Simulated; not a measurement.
**ZrPbO3: an axial (c/a) deformation path**

An exercise on one series of results from a longer session: the logs are not shown, and one member is left open.

Program: an electronic-structure code. Level of theory: DFT LDA, scalar-relativistic, plane waves, PAW. These are calculated values, not measurements.

## Starting point

The structure is orthorhombic, space group Amm2 (No. 38). Conventional cell: a = 4.134 Å, b = 5.890 Å, c = 5.897 Å, α = 90.00°, β = 90.00°, γ = 90.00°. Around Zr (site symmetry mm2) lie 6 O at 2.06 to 2.11 Å. Pb (site symmetry mm2) is surrounded by 12 O at 2.83 to 3.07 Å. Around O (site symmetry m) lie 2 Zr at 2.06 to 2.11 Å and 4 Pb at 2.89 to 2.99 Å. O (site symmetry mm2) is surrounded by 2 Zr at 2.07 Å and 4 Pb at 2.83 to 3.07 Å.

Coordinates:

```cif
data_structure
_symmetry_space_group_name_H-M 'Amm2'
_symmetry_Int_Tables_number 38
_cell_length_a 4.1340
_cell_length_b 5.8900
_cell_length_c 5.8970
_cell_angle_alpha 90.000
_cell_angle_beta 90.000
_cell_angle_gamma 90.000
_cell_volume 143.59
loop_
_atom_site_label
_atom_site_type_symbol
_atom_site_symmetry_multiplicity
_atom_site_Wyckoff_symbol
_atom_site_fract_x
_atom_site_fract_y
_atom_site_fract_z
_atom_site_occupancy
Zr1 Zr 2 b 0.50000 0.50000 0.96900 1
Pb1 Pb 2 a 0.00000 0.00000 0.00000 1
O1 O 4 e 0.50000 0.26000 0.22200 1
O2 O 2 a 0.00000 0.50000 0.98000 1
```

The structure comes from the Crystallography Open Database.

Set-up of the first run:

Input file input.yaml:

```yaml
crystal:
  lattice:
    - [4.134, 0.0, 0.0]
    - [0.0, 2.945, 2.9485]
    - [0.0, -2.945, 2.9485]
  atoms:
    - { symbol: Zr, position: [0.5, 0.469, 0.469] }
    - { symbol: Pb, position: [0.0, 0.0, 0.0] }
    - { symbol: O, position: [0.5, 0.482, 0.962] }
    - { symbol: O, position: [0.5, 0.962, 0.482] }
    - { symbol: O, position: [0.0, 0.48, 0.48] }
basis:
  ecutwfc: 420
kpoints:
  mp_grid: { grid: [4, 4, 4] }
hamiltonian:
  xc: lda
scf:
  occupations: { method: gaussian, width: 0.1 }
output:
  forces: true
  stress: true
  eigenvalues: true
```

Command:

```
$ dft run input.yaml --threads 1 --pin off --max-ram 2560MiB --backend cpu --events-out ev --progress --plain --runs-dir out
```

Steps of the session up to this table: A first look at the start; The reference: the undisturbed cell on the scan's mesh; Point ρ = 0.850; Point ρ = 1.200; At ρ = 0.920; ρ = 1.100; Point ρ = 0.960; ρ = 1.050; At ρ = 0.800; At ρ = 1.300.

One of the session's tables, all rows but one given; the rest of the session is left out.

| ρ | ΔE (meV/atom) | pressure (GPa) | gap on the mesh (eV) |
| --- | --- | --- | --- |
| 0.800 | 205.7 | -2.4 | 0.59 |
| 0.850 | 108.0 | -4.0 | 1.23 |
| 0.920 | ? | ? | ? |
| 0.960 | 6.1 | -5.5 | 2.19 |
| 1.000 | 0.0 | -5.5 | 2.27 |
| 1.050 | 12.4 | -5.3 | 2.07 |
| 1.100 | 45.8 | -4.8 | 1.73 |
| 1.200 | 171.5 | -3.0 | 0.81 |
| 1.300 | 370.3 | -0.2 | 0.00 |

Q: Estimate the row for ρ = 0.920 from the others.

Worked estimate for «ΔE (meV/atom)». A straight line through the neighbours (0.850, 108.0) and (0.960, 6.1) gives 108.0 + (6.1 − 108.0) × (0.920 − 0.850) / (0.960 − 0.850) = 43.2; a parabola fitted to 4 rows on both sides gives 26.0.

The run gave: ΔE (meV/atom): 27.6; pressure (GPa): -5.2; gap on the mesh (eV): 1.93. In «ΔE (meV/atom)» the line misses by +15.6 and the parabola by -1.6.

Where the gap reads zero, the mesh chosen for the insulator is on the coarse side.

Run times: 10 of the runs behind this (LDA single point; inputs of 5 atoms) needed 3.5 to 10 s of wall time each (median 8.7 s), on one thread of Arm Neoverse V2. The hosts were shared, and the program was a development build.
